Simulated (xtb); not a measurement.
# CH7GaSSi (SMILES C[SiH](S)[GaH2]): GFN2-xTB

What is the energy change on altering one bond length of CH7GaSSi at GFN2-xTB? 

The results are computed with xtb 6.7.1.

18 further runs of the same task are left out: 1 that didn't finish, 17 set aside as unsound or not needed.

**1. The system as given**

CH7GaSSi: 11 atoms, total charge 0, spin state singlet. As SMILES, `C[SiH](S)[GaH2]`. The shape comes from GFN2-xTB, which is rough for such elements, and wasn't checked as a minimum. This is one conformer, not always the lowest.

Bond lengths: C1–Si2 1.916 Å, Si2–S3 2.188 Å, Si2–Ga4 2.422 Å, C1–H5 1.090 Å, C1–H6 1.088 Å, C1–H7 1.087 Å, Si2–H8 1.473 Å, S3–H9 1.332 Å, Ga4–H10 1.610 Å, Ga4–H11 1.620 Å. Some angles: C1–Si2–S3 109.2°, C1–Si2–Ga4 113.1°, S3–Si2–Ga4 99.4°, C1–Si2–H8 110.5°, S3–Si2–H8 101.4°, Ga4–Si2–H8 121.3°, Si2–C1–H5 110.7°, Si2–C1–H6 110.4°, Si2–C1–H7 112.0°, Si2–S3–H9 94.7°.

**2. Energy and forces at GFN2-xTB**

Input file input.inp:

```
$chrg 0
$spin 0
$end
```

Input file coord:

```
$coord
     -1.541922031388      2.979644564265     -0.109793087841  c
      1.245896433966      0.696458563231     -0.472015791409  si
      2.996576510342      0.096205957005      3.224628659061  s
     -0.055803612460     -3.594485856173     -1.387550304268  ga
     -2.997615859710      2.162923830463      1.096759248210  h
     -2.390730314787      3.371346995377     -1.940446373811  h
     -0.967275214151      4.767212094593      0.722990318021  h
      3.322799931236      1.906053358343     -1.874778390980  h
      1.521928728990     -1.849663930784      3.837939272809  h
     -0.103443608062     -5.155191765240     -3.998509301618  h
     -1.030429861236     -5.380522708341      0.900813546348  h
$end
```

On the command line:

```bash
$ xtb coord --grad -I input.inp > coord.out
```

The program printed:

```text
* xtb version 6.7.1
[...]
          :  # basis functions                  41          :
[...]
          :  # electrons                        24          :
[...]
          :  Hamiltonian                  GFN2-xTB          :
[...]
          :  net charge                          0          :
          :  unpaired electrons                  0          :
[...]
   *** convergence criteria satisfied after 14 iterations ***
[...]
         ::                     SUMMARY                     ::
         :::::::::::::::::::::::::::::::::::::::::::::::::::::
         :: total energy             -11.868390474232 Eh    ::
         :: gradient norm              0.000604780019 Eh/a0 ::
         :: HOMO-LUMO gap              3.839843472650 eV    ::
         ::.................................................::
         :: SCC energy               -11.962875695629 Eh    ::
         :: -> isotropic ES            0.033850965612 Eh    ::
         :: -> anisotropic ES          0.001097332392 Eh    ::
         :: -> anisotropic XC          0.002783448043 Eh    ::
         :: -> dispersion             -0.007572664375 Eh    ::
         :: repulsion energy           0.094485221397 Eh    ::
         :: add. restraining           0.000000000000 Eh    ::
         :: total charge              -0.000000000000 e     ::
         :::::::::::::::::::::::::::::::::::::::::::::::::::::
[...]
        12        2.0000           -0.3783424             -10.2952 (HOMO)
        13                         -0.2372308              -6.4554 (LUMO)
[...]
     #   Z          covCN         q      C6AA      α(0)
     1   6 c        3.646    -0.193    24.686     7.140
     2  14 si       3.582     0.467    99.215    19.148
     3  16 s        1.799    -0.400   158.700    21.204
     4  31 ga       2.693     0.108   216.012    32.960
     5   1 h        0.925     0.052     2.292     2.367
     6   1 h        0.925     0.037     2.494     2.469
     7   1 h        0.925     0.058     2.218     2.329
     8   1 h        0.916    -0.044     3.943     3.106
     9   1 h        0.923     0.163     1.305     1.787
    10   1 h        0.885    -0.116     6.160     3.885
    11   1 h        0.879    -0.133     6.896     4.111
[...]
molecular dipole:
                 x           y           z       tot (Debye)
 q only:       -0.374       0.765      -0.558
   full:       -0.680       0.646      -0.778       3.096
molecular quadrupole (traceless):
[...]
          | TOTAL ENERGY              -11.868390474232 Eh   |
          | GRADIENT NORM               0.000604780019 Eh/α |
          | HOMO-LUMO GAP               3.839843472650 eV   |
           -------------------------------------------------
[...]
```

Standard error:

```text
normal termination of xtb
```

It took 0.052 s on 1 thread of Intel Xeon Platinum 8259CL at 2.50GHz (Skylake/Cascade Lake), shared host.

**3. The distorted shape, same level**

Input file coord:

```
$coord angs
    -1.2791740     1.7355850    -1.0362190  C
     0.1960760     0.5273750    -1.2278990  Si
     1.5857200     0.0509100     1.7064000  S
    -0.4927540    -1.7432950    -1.7123790  Ga
    -2.0494940     1.3033950    -0.3977390  H
    -1.7283440     1.9428650    -2.0049590  H
    -0.9750840     2.6815250    -0.5955290  H
     1.2951260     1.1674650    -1.9702090  H
     0.8053700    -0.9788000     2.0309500  H
    -0.5179640    -2.5691850    -3.0940390  H
    -1.0085040    -2.6884250    -0.5014290  H
$end
```

On the command line:

```bash
$ xtb coord --json --gfn2 --grad | tee xtb.out
```

The program printed:

```text
* xtb version 6.7.1
[...]
          :  # basis functions                  41          :
[...]
          :  # electrons                        24          :
[...]
          :  Hamiltonian                  GFN2-xTB          :
[...]
          :  net charge                          0          :
          :  unpaired electrons                  0          :
[...]
   *** convergence criteria satisfied after 18 iterations ***
[...]
         ::                     SUMMARY                     ::
         :::::::::::::::::::::::::::::::::::::::::::::::::::::
         :: total energy             -11.801674577697 Eh    ::
         :: gradient norm              0.038674828407 Eh/a0 ::
         :: HOMO-LUMO gap              0.530521144618 eV    ::
         ::.................................................::
         :: SCC energy               -11.890161048966 Eh    ::
         :: -> isotropic ES            0.045694929109 Eh    ::
         :: -> anisotropic ES         -0.001498700344 Eh    ::
         :: -> anisotropic XC          0.003932239513 Eh    ::
         :: -> dispersion             -0.007191426166 Eh    ::
         :: repulsion energy           0.088486471268 Eh    ::
         :: add. restraining           0.000000000000 Eh    ::
         :: total charge               0.000000000000 e     ::
         :::::::::::::::::::::::::::::::::::::::::::::::::::::
[...]
        12        1.9999           -0.3341699              -9.0932 (HOMO)
        13        0.0001           -0.3146736              -8.5627 (LUMO)
[...]
     #   Z          covCN         q      C6AA      α(0)
     1   6 C        3.646    -0.195    24.732     7.147
     2  14 Si       2.728     0.479   175.726    29.113
     3  16 S        0.940    -0.514   162.088    21.534
     4  31 Ga       2.687     0.110   215.960    32.956
     5   1 H        0.925     0.065     2.141     2.288
     6   1 H        0.925     0.055     2.257     2.350
     7   1 H        0.925     0.073     2.049     2.238
     8   1 H        0.916    -0.014     3.312     2.846
     9   1 H        0.923     0.144     1.430     1.870
    10   1 H        0.885    -0.091     5.271     3.594
    11   1 H        0.879    -0.113     6.063     3.855
[...]
molecular dipole:
                 x           y           z       tot (Debye)
 q only:       -1.068       0.878      -1.835
   full:       -1.311       0.622      -2.008       6.297
molecular quadrupole (traceless):
[...]
          | TOTAL ENERGY              -11.801674577697 Eh   |
          | GRADIENT NORM               0.038674828407 Eh/α |
          | HOMO-LUMO GAP               0.530521144618 eV   |
           -------------------------------------------------
[...]
```

Standard error:

```text
normal termination of xtb
```

It took 0.088 s on 1 thread of Intel Xeon Platinum 8259CL at 2.50GHz (Skylake/Cascade Lake), shared host.

**4. What came out**

Level: GFN2-xTB.

```
                                                          quantity          value
                                         first shape: total energy   -11.86839 Eh
                                        first shape: dipole moment         3.10 D
                                          first shape: HOMO energy      -10.30 eV
                                          first shape: LUMO energy       -6.46 eV
                                        first shape: HOMO–LUMO gap        3.84 eV
                                    first shape: dispersion energy  -19.88 kJ/mol
                             first shape: largest force on an atom     0.018 eV/Å
                       first shape: mean polarisability (D4 model)    100.5 bohr³
                                     distorted shape: total energy   -11.80167 Eh
                                    distorted shape: dipole moment         6.30 D
                                      distorted shape: HOMO energy       -9.09 eV
                                      distorted shape: LUMO energy       -8.56 eV
                                    distorted shape: HOMO–LUMO gap        0.53 eV
                                distorted shape: dispersion energy  -18.88 kJ/mol
                         distorted shape: largest force on an atom     1.476 eV/Å
                   distorted shape: mean polarisability (D4 model)    109.8 bohr³
energy change with the Si2–S3 bond stretched from 2.188 to 3.281 Å       1.815 eV
```

**Reading.** With the Si2–S3 bond stretched from 2.188 to 3.281 Å the energy rises by 1.82 eV (175 kJ/mol).
